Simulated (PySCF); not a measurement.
# C12H28Cl2MgO6: NMR shifts, electronic excitations

Aim: compute the NMR shifts, electronic excitations of C12H28Cl2MgO6 (`COCCOCCOC.COCCOCCOC.[Cl-].[Cl-].[Mg+2]`).

Programs: PySCF 2.14.0, with routines of our own; each step states its level. All values are computed. Atoms count from 0.

## Step 1: The system as given

49 atoms, charge 0, multiplicity 1; geometry from: GFN2-xTB.

## Step 2: NMR shifts: GIAO mPW1PW91/pcseg-0

The job: settings as JSON, then the geometry in Å.

```
{"job": {"kind": "nmr", "basis": "pcseg-0", "pop": false, "xc": "mPW1PW91", "scf": {"conv": 0.001, "max_cycle": 52}}, "charge": 0, "multiplicity": 1}
C     -2.209543    -4.831399     1.416625
O     -2.027190    -4.186329     0.178087
C     -1.351768    -2.958962     0.300001
C     -1.213970    -2.370749    -1.097161
O     -0.440606    -1.188178    -1.060195
C     -0.057468    -0.768822    -2.352528
C      0.814178     0.486845    -2.256992
O      1.081460     1.065416    -3.506835
C      2.027607     0.371583    -4.289469
C      4.199015     2.864092     2.297380
O      2.930168     3.304171     1.873038
C      2.116820     2.251146     1.418927
C      0.762791     2.840758     1.051027
O     -0.129653     1.816508     0.659383
C     -1.458555     2.283685     0.563317
C     -2.387376     1.135555     0.160043
O     -3.698006     1.555635    -0.109178
C     -4.458143     1.887656     1.031812
Cl     2.382034    -1.061462     0.502363
Cl    -0.634287    -0.617744     2.717130
Mg     0.313120    -0.280565     0.727973
H     -2.782762    -4.204223     2.108675
H     -2.760501    -5.745363     1.206668
H     -1.246720    -5.076144     1.879487
H     -0.344943    -3.103546     0.728429
H     -1.912382    -2.274895     0.954372
H     -2.212054    -2.162034    -1.511240
H     -0.723847    -3.121234    -1.733142
H     -0.950171    -0.548713    -2.959130
H      0.508806    -1.573717    -2.841708
H      0.275436     1.252006    -1.694061
H      1.743054     0.228966    -1.731507
H      1.620438    -0.563063    -4.688654
H      2.931060     0.151684    -3.711224
H      2.276623     1.032905    -5.116765
H      4.737722     2.361116     1.485999
H      4.744626     3.753121     2.605837
H      4.110007     2.171989     3.142290
H      1.975903     1.495208     2.210562
H      2.572103     1.761575     0.544212
H      0.887312     3.567429     0.234280
H      0.370478     3.369018     1.931191
H     -1.522131     3.083816    -0.189987
H     -1.771197     2.687131     1.535854
H     -2.025965     0.699965    -0.773577
H     -2.369162     0.378815     0.955702
H     -4.140605     2.838535     1.471303
H     -4.391269     1.102490     1.791836
H     -5.487585     1.977919     0.691659
```

Method: GIAO mPW1PW91/pcseg-0 NMR shielding, non-relativistic, gas phase.

Started as:

```sh
OMP_NUM_THREADS=2 python large_run.py task.json out
```

The driver reads the jobs from task.json and runs them one after another.

Log:

```text
final grid: 344474 points
cycle   1  E = -2041.7995265616  dE =  2.347e+00  |g| = 9.981e-01  |ddm| = 6.538e+00
cycle   2  E = -2041.6803491317  dE =  1.192e-01  |g| = 1.332e+00  |ddm| = 2.962e+00
cycle   3  E = -2042.0047206095  dE = -3.244e-01  |g| = 1.024e-01  |ddm| = 1.557e+00
cycle   4  E = -2042.0066056822  dE = -1.885e-03  |g| = 4.327e-02  |ddm| = 2.121e-01
cycle   5  E = -2042.0069465253  dE = -3.408e-04  |g| = 1.291e-02  |ddm| = 5.955e-02
converged SCF energy = -2042.0069465253

GIAO shielding tensors (ppm)
atom      isotropic    diamagn.    paramagn.     s11        s22        s33       span
  0 C      147.244     241.558     -94.314    118.646    121.365    201.721     83.076
  1 O      347.858     393.787     -45.929    325.423    344.170    373.980     48.556
  2 C      137.636     265.710    -128.074    107.746    118.292    186.870     79.124
  3 C      135.631     238.788    -103.157     99.143    116.226    191.525     92.381
  4 O      348.381     404.690     -56.309    310.830    364.189    370.122     59.292
  5 C      138.402     244.640    -106.238    104.136    120.037    191.034     86.898
  6 C      141.430     261.661    -120.231    109.517    122.422    192.350     82.833
  7 O      349.794     396.258     -46.464    321.238    346.405    381.738     60.500
  8 C      148.826     243.909     -95.082    114.302    130.076    202.101     87.799
  9 C      147.156     242.107     -94.951    118.669    121.191    201.609     82.940
 10 O      347.706     392.991     -45.285    325.946    343.365    373.806     47.860
 11 C      137.184     266.499    -129.315    107.426    117.946    186.180     78.754
 12 C      135.566     237.610    -102.044     99.142    116.142    191.413     92.271
 13 O      347.578     404.675     -57.097    310.560    363.187    368.989     58.429
 14 C      138.763     243.486    -104.723    104.224    120.661    191.404     87.180
 15 C      141.163     263.171    -122.008    109.056    123.099    191.335     82.280
 16 O      349.870     395.578     -45.708    320.644    346.479    382.486     61.843
 17 C      148.899     243.585     -94.686    114.361    130.423    201.912     87.551
 18 Cl    1019.460    1152.836    -133.376    976.759    984.819   1096.802    120.042
 19 Cl    1016.058    1152.718    -136.660    968.166    986.197   1093.811    125.646
 20 Mg     536.071     715.048    -178.977    491.260    516.053    600.899    109.639
 21 H       29.602      26.728       2.874     25.616     27.760     35.430      9.814
 22 H       29.044      26.170       2.874     24.052     26.194     36.886     12.834
 23 H       29.562      26.720       2.842     25.996     26.945     35.746      9.750
 24 H       29.357      35.310      -5.953     24.754     28.049     35.268     10.513
 25 H       28.897      35.306      -6.409     23.138     27.195     36.358     13.220
 26 H       29.061      31.426      -2.365     25.110     27.989     34.085      8.975
 27 H       29.304      32.236      -2.932     24.125     29.017     34.771     10.646
 28 H       29.502      33.377      -3.874     25.237     28.860     34.409      9.172
 29 H       29.191      34.181      -4.990     23.874     28.655     35.045     11.172
 30 H       29.393      36.305      -6.912     22.579     28.166     37.436     14.857
 31 H       28.884      35.945      -7.061     22.726     27.660     36.267     13.541
 32 H       29.795      28.807       0.988     24.873     27.803     36.709     11.836
 33 H       29.991      28.387       1.604     26.159     27.949     35.865      9.706
 34 H       29.064      27.771       1.293     24.215     26.126     36.850     12.634
 35 H       29.585      26.855       2.730     25.678     27.623     35.454      9.776
 36 H       29.035      26.173       2.862     24.046     26.199     36.860     12.814
 37 H       29.554      26.814       2.740     25.946     27.097     35.619      9.674
 38 H       29.272      35.297      -6.025     24.644     27.638     35.534     10.891
 39 H       29.051      35.173      -6.123     23.775     27.535     35.841     12.066
 40 H       29.044      31.025      -1.981     24.800     28.000     34.331      9.531
 41 H       29.265      31.973      -2.708     24.283     28.825     34.686     10.402
 42 H       29.490      33.075      -3.585     25.041     28.917     34.513      9.471
 43 H       29.148      34.044      -4.896     24.115     28.467     34.863     10.747
 44 H       29.355      36.454      -7.099     22.943     28.178     36.945     14.002
 45 H       28.949      36.295      -7.346     23.277     27.340     36.231     12.954
 46 H       29.748      28.580       1.169     24.960     27.664     36.622     11.662
 47 H       29.950      28.216       1.734     26.051     28.230     35.567      9.516
 48 H       29.054      27.567       1.487     24.219     26.125     36.817     12.598
```

Wall time 23 s (2 threads of Arm Neoverse V1, shared host); peak memory 1.5 GiB.

The run ended normally, but its values are not to be used for the molecule: the SCF threshold of 0.001 Eh is far too loose.

## Step 3: NMR shifts: GIAO PBE/pcSseg-1

Settings changed since step 2:

```diff
@@ -1,2 +1,2 @@
-{"job": {"kind": "nmr", "basis": "pcseg-0", "pop": false, "xc": "mPW1PW91", "scf": {"conv": 0.001, "max_cycle": 52}}, "charge": 0, "multiplicity": 1}
+{"job": {"kind": "nmr", "basis": "pcSseg-1", "pop": false, "xc": "PBE"}, "charge": 0, "multiplicity": 1}
 C     -2.209543    -4.831399     1.416625
```

Method: GIAO PBE/pcSseg-1 NMR shielding, non-relativistic, gas phase.

Log:

```text
start: PBE on a coarse grid of 39437 points
cycle   1  E = -2043.6206692750  dE =  2.037e+00  |g| = 1.367e+00  |ddm| = 6.019e+00
cycle   2  E = -2042.8337251719  dE =  7.869e-01  |g| = 2.465e+00  |ddm| = 4.015e+00
cycle   3  E = -2043.9773599049  dE = -1.144e+00  |g| = 3.310e-01  |ddm| = 2.855e+00
cycle   4  E = -2043.9978160469  dE = -2.046e-02  |g| = 1.114e-01  |ddm| = 3.762e-01
cycle   5  E = -2043.9998754121  dE = -2.059e-03  |g| = 4.234e-02  |ddm| = 1.091e-01
cycle   6  E = -2044.0001454140  dE = -2.700e-04  |g| = 1.478e-02  |ddm| = 3.963e-02
cycle   7  E = -2044.0001830712  dE = -3.766e-05  |g| = 2.529e-03  |ddm| = 1.385e-02
final grid: 344474 points
cycle   8  E = -2044.2597438053  dE = -5.019e-05  |g| = 4.230e-02  |ddm| = 7.164e-02
cycle   9  E = -2044.2589640613  dE =  7.797e-04  |g| = 7.857e-02  |ddm| = 6.823e-02
cycle  10  E = -2044.2600677217  dE = -1.104e-03  |g| = 6.741e-03  |ddm| = 4.728e-02
cycle  11  E = -2044.2600758400  dE = -8.118e-06  |g| = 7.041e-04  |ddm| = 6.828e-03
cycle  12  E = -2044.2600760627  dE = -2.227e-07  |g| = 3.217e-04  |ddm| = 7.525e-04
cycle  13  E = -2044.2600758860  dE =  1.767e-07  |g| = 1.042e-04  |ddm| = 3.304e-04
cycle  14  E = -2044.2600769150  dE = -1.029e-06  |g| = 2.436e-05  |ddm| = 1.056e-04
converged SCF energy = -2044.2600769150

GIAO shielding tensors (ppm)
atom      isotropic    diamagn.    paramagn.     s11        s22        s33       span
  0 C      118.316     242.486    -124.170     86.092     89.169    179.688     93.596
  1 O      303.552     392.126     -88.574    276.611    291.540    342.506     65.895
  2 C      104.536     258.858    -154.322     75.834     82.601    155.173     79.339
  3 C      103.869     244.747    -140.877     66.630     84.380    160.597     93.968
  4 O      298.247     414.894    -116.647    261.031    309.988    323.722     62.691
  5 C      106.032     250.970    -144.938     70.916     87.390    159.789     88.873
  6 C      109.062     257.628    -148.566     77.998     86.496    162.693     84.694
  7 O      306.694     395.036     -88.342    273.295    299.702    347.084     73.788
  8 C      119.493     244.765    -125.273     80.950     97.444    180.084     99.133
  9 C      118.243     242.757    -124.514     86.089     89.061    179.579     93.490
 10 O      303.303     390.939     -87.636    277.190    290.472    342.246     65.055
 11 C      104.028     259.059    -155.031     75.595     82.044    154.446     78.851
 12 C      103.845     243.922    -140.077     66.827     84.257    160.451     93.624
 13 O      297.857     415.360    -117.503    260.907    309.395    323.268     62.361
 14 C      106.499     250.108    -143.609     71.244     87.927    160.325     89.081
 15 C      108.979     258.047    -149.068     77.437     87.626    161.874     84.437
 16 O      306.671     394.532     -87.862    272.351    299.809    347.852     75.501
 17 C      119.650     244.422    -124.771     81.319     97.785    179.848     98.529
 18 Cl     942.932    1158.058    -215.126    899.737    917.118   1011.942    112.205
 19 Cl     943.320    1157.798    -214.478    890.405    927.655   1011.901    121.496
 20 Mg     513.178     723.393    -210.216    465.070    488.350    586.113    121.043
 21 H       27.877      29.059      -1.182     24.503     25.935     33.192      8.689
 22 H       27.622      24.717       2.905     23.517     24.841     34.507     10.991
 23 H       27.847      28.602      -0.756     24.796     25.219     33.525      8.729
 24 H       27.436      38.441     -11.005     23.634     25.656     33.017      9.383
 25 H       26.675      39.328     -12.653     21.516     24.337     34.172     12.656
 26 H       27.602      32.517      -4.915     24.470     26.325     32.011      7.540
 27 H       27.890      31.781      -3.891     23.899     27.137     32.633      8.734
 28 H       27.988      34.424      -6.436     24.802     26.919     32.243      7.441
 29 H       27.364      34.807      -7.443     22.937     26.728     32.427      9.491
 30 H       27.825      40.774     -12.950     21.958     26.338     35.177     13.219
 31 H       26.365      39.415     -13.051     20.728     24.208     34.157     13.429
 32 H       27.956      28.889      -0.934     23.315     25.961     34.591     11.275
 33 H       28.230      30.049      -1.819     25.021     26.059     33.610      8.589
 34 H       27.706      26.691       1.015     23.722     24.819     34.576     10.854
 35 H       27.879      29.390      -1.511     24.550     25.834     33.252      8.702
 36 H       27.619      24.492       3.127     23.513     24.855     34.488     10.976
 37 H       27.847      28.710      -0.864     24.778     25.351     33.411      8.633
 38 H       27.322      38.542     -11.219     23.574     25.156     33.236      9.662
 39 H       26.954      39.542     -12.588     22.324     24.880     33.659     11.335
 40 H       27.610      31.864      -4.254     24.238     26.348     32.243      8.006
 41 H       27.856      31.081      -3.226     24.030     26.972     32.565      8.535
 42 H       27.984      33.739      -5.755     24.659     26.989     32.304      7.645
 43 H       27.330      34.378      -7.048     23.158     26.559     32.273      9.115
 44 H       27.922      40.784     -12.862     22.442     26.550     34.773     12.331
 45 H       26.379      39.840     -13.462     21.267     23.913     33.956     12.688
 46 H       27.914      28.283      -0.369     23.400     25.859     34.483     11.084
 47 H       28.188      30.072      -1.885     24.910     26.324     33.329      8.420
 48 H       27.704      26.363       1.341     23.735     24.834     34.544     10.809
```

Run time: 28 s. Hardware: 2 threads of Arm Neoverse V1, shared host; peak memory 1.1 GiB.

Shifts follow as δ = σ(reference) − σ, with reference shieldings (ppm) from runs at the same level and on the same kind of geometry: $^{1}$H TMS 31.64, $^{13}$C TMS 182.6, $^{17}$O H2O 336.3. The references are single molecules in the gas phase, so shifts against H2O, NH3, PH3, H3PO4 or CFCl3 are not on the usual liquid scales and can be off by tens of ppm. Atoms listed in one row are averaged.

```tsv
atoms	environment	σ (ppm)	δ (ppm)
C3, C5, C12, C14	sp3 CH2 bonded to O	105.1	77.6
C2, C6, C11, C15	sp3 CH2 bonded to O	106.7	76.0
C0, C8, C9, C17	methyl carbon bonded to O	118.9	63.7
H24, H25, H30, H31, H38 and 3 more	hydrogen on an sp3 CH2 bonded to O	27.11	4.53
H26, H27, H28, H29, H40 and 3 more	hydrogen on an sp3 CH2 bonded to O	27.70	3.94
H21, H22, H23, H32, H33 and 7 more	hydrogen on a methyl carbon bonded to O	27.87	3.77
O4, O13		298.1	38.3
O1, O7, O10, O16	ether oxygen	305.1	31.3
Cl18, Cl19		943	–
Mg20		513	–
```

## Step 4: NMR shifts: GIAO LDA/pcSseg-0

Settings changed since step 3:

```diff
@@ -1,2 +1,2 @@
-{"job": {"kind": "nmr", "basis": "pcSseg-1", "pop": false, "xc": "PBE"}, "charge": 0, "multiplicity": 1}
+{"job": {"kind": "nmr", "basis": "pcSseg-0", "pop": false, "xc": "LDA"}, "charge": 0, "multiplicity": 1}
 C     -2.209543    -4.831399     1.416625
```

Level: GIAO LDA/pcSseg-0 NMR shielding, non-relativistic, gas phase.

Log:

```text
start: PBE on a coarse grid of 39437 points
cycle   1  E = -2040.8453759024  dE =  1.855e+00  |g| = 1.188e+00  |ddm| = 6.624e+00
cycle   2  E = -2040.2655739268  dE =  5.798e-01  |g| = 2.134e+00  |ddm| = 4.813e+00
cycle   3  E = -2041.1251088242  dE = -8.595e-01  |g| = 2.372e-01  |ddm| = 3.131e+00
cycle   4  E = -2041.1368656923  dE = -1.176e-02  |g| = 7.468e-02  |ddm| = 4.305e-01
cycle   5  E = -2041.1377293800  dE = -8.637e-04  |g| = 3.681e-02  |ddm| = 9.945e-02
cycle   6  E = -2041.1379708679  dE = -2.415e-04  |g| = 5.226e-03  |ddm| = 4.417e-02
final grid: 344474 points
cycle   7  E = -2031.2448657414  dE = -2.042e-02  |g| = 7.343e-02  |ddm| = 5.290e-01
cycle   8  E = -2031.2440233623  dE =  8.424e-04  |g| = 1.012e-01  |ddm| = 2.064e-01
cycle   9  E = -2031.2460831119  dE = -2.060e-03  |g| = 1.777e-02  |ddm| = 1.212e-01
cycle  10  E = -2031.2461362674  dE = -5.316e-05  |g| = 8.538e-03  |ddm| = 2.956e-02
cycle  11  E = -2031.2461516525  dE = -1.539e-05  |g| = 9.456e-04  |ddm| = 1.348e-02
cycle  12  E = -2031.2461538976  dE = -2.245e-06  |g| = 5.109e-04  |ddm| = 1.613e-03
cycle  13  E = -2031.2461497916  dE =  4.106e-06  |g| = 1.256e-04  |ddm| = 6.986e-04
cycle  14  E = -2031.2461520849  dE = -2.293e-06  |g| = 2.298e-05  |ddm| = 2.083e-04
converged SCF energy = -2031.2461520849

GIAO shielding tensors (ppm)
atom      isotropic    diamagn.    paramagn.     s11        s22        s33       span
  0 C      125.259     242.065    -116.807     90.793     94.727    190.257     99.464
  1 O      328.338     391.560     -63.222    306.592    317.535    360.887     54.295
  2 C      110.765     264.252    -153.487     76.964     87.380    167.951     90.987
  3 C      110.045     239.297    -129.252     67.791     87.726    174.620    106.829
  4 O      324.458     403.059     -78.601    283.535    340.271    349.568     66.033
  5 C      112.806     245.103    -132.298     73.912     91.634    172.871     98.958
  6 C      115.408     260.323    -144.915     78.876     92.523    174.826     95.950
  7 O      331.819     393.776     -61.957    291.049    330.564    373.844     82.796
  8 C      126.917     244.479    -117.562     84.578    105.388    190.785    106.207
  9 C      125.157     242.561    -117.404     90.785     94.559    190.129     99.344
 10 O      328.284     390.557     -62.272    307.245    316.956    360.652     53.408
 11 C      110.200     264.994    -154.794     76.664     86.826    167.109     90.444
 12 C      109.962     238.160    -128.197     67.800     87.650    174.437    106.637
 13 O      323.355     403.155     -79.800    283.343    338.556    348.167     64.823
 14 C      113.249     244.017    -130.768     74.000     92.377    173.372     99.371
 15 C      115.155     261.713    -146.559     78.141     93.536    173.786     95.645
 16 O      331.855     392.925     -61.069    289.937    330.783    374.846     84.909
 17 C      127.032     244.150    -117.117     84.732    105.815    190.549    105.817
 18 Cl     959.915    1151.913    -191.999    898.478    915.840   1065.427    166.949
 19 Cl     956.273    1151.793    -195.521    887.630    919.518   1061.669    174.039
 20 Mg     508.026     716.785    -208.759    456.163    482.726    585.189    129.026
 21 H       28.895      26.650       2.245     25.236     26.947     34.502      9.266
 22 H       28.368      25.794       2.574     23.625     25.550     35.930     12.305
 23 H       28.845      26.599       2.246     25.584     26.147     34.805      9.220
 24 H       28.411      34.487      -6.076     24.033     26.911     34.289     10.256
 25 H       27.908      34.641      -6.734     22.321     26.006     35.395     13.074
 26 H       28.253      30.948      -2.695     24.655     27.083     33.020      8.364
 27 H       28.543      31.624      -3.081     23.748     28.122     33.759     10.011
 28 H       28.729      32.796      -4.068     24.751     28.038     33.396      8.645
 29 H       28.379      33.565      -5.186     23.367     27.793     33.977     10.611
 30 H       28.514      35.875      -7.361     21.916     27.298     36.328     14.412
 31 H       27.855      35.272      -7.417     21.788     26.579     35.198     13.410
 32 H       28.955      28.502       0.453     24.129     26.917     35.820     11.692
 33 H       29.278      28.208       1.070     25.739     27.097     34.997      9.257
 34 H       28.360      27.398       0.962     23.792     25.421     35.866     12.074
 35 H       28.874      26.777       2.097     25.278     26.823     34.523      9.245
 36 H       28.358      25.760       2.598     23.617     25.557     35.901     12.285
 37 H       28.838      26.677       2.161     25.544     26.295     34.676      9.132
 38 H       28.308      34.448      -6.140     23.889     26.489     34.547     10.658
 39 H       28.085      34.517      -6.432     23.012     26.355     34.888     11.876
 40 H       28.238      30.529      -2.291     24.360     27.084     33.270      8.910
 41 H       28.498      31.326      -2.828     23.897     27.922     33.675      9.778
 42 H       28.727      32.507      -3.780     24.614     28.096     33.472      8.859
 43 H       28.323      33.400      -5.077     23.585     27.595     33.789     10.204
 44 H       28.497      36.008      -7.511     22.329     27.314     35.848     13.518
 45 H       27.854      35.559      -7.705     22.271     26.173     35.119     12.848
 46 H       28.910      28.245       0.665     24.226     26.779     35.726     11.500
 47 H       29.234      28.046       1.188     25.641     27.361     34.700      9.059
 48 H       28.352      27.178       1.175     23.797     25.430     35.830     12.032
```

It took 10 s on 2 threads of Arm Neoverse V1, shared host; peak memory 0.8 GiB.

(Part 1 of 2 ends here.)
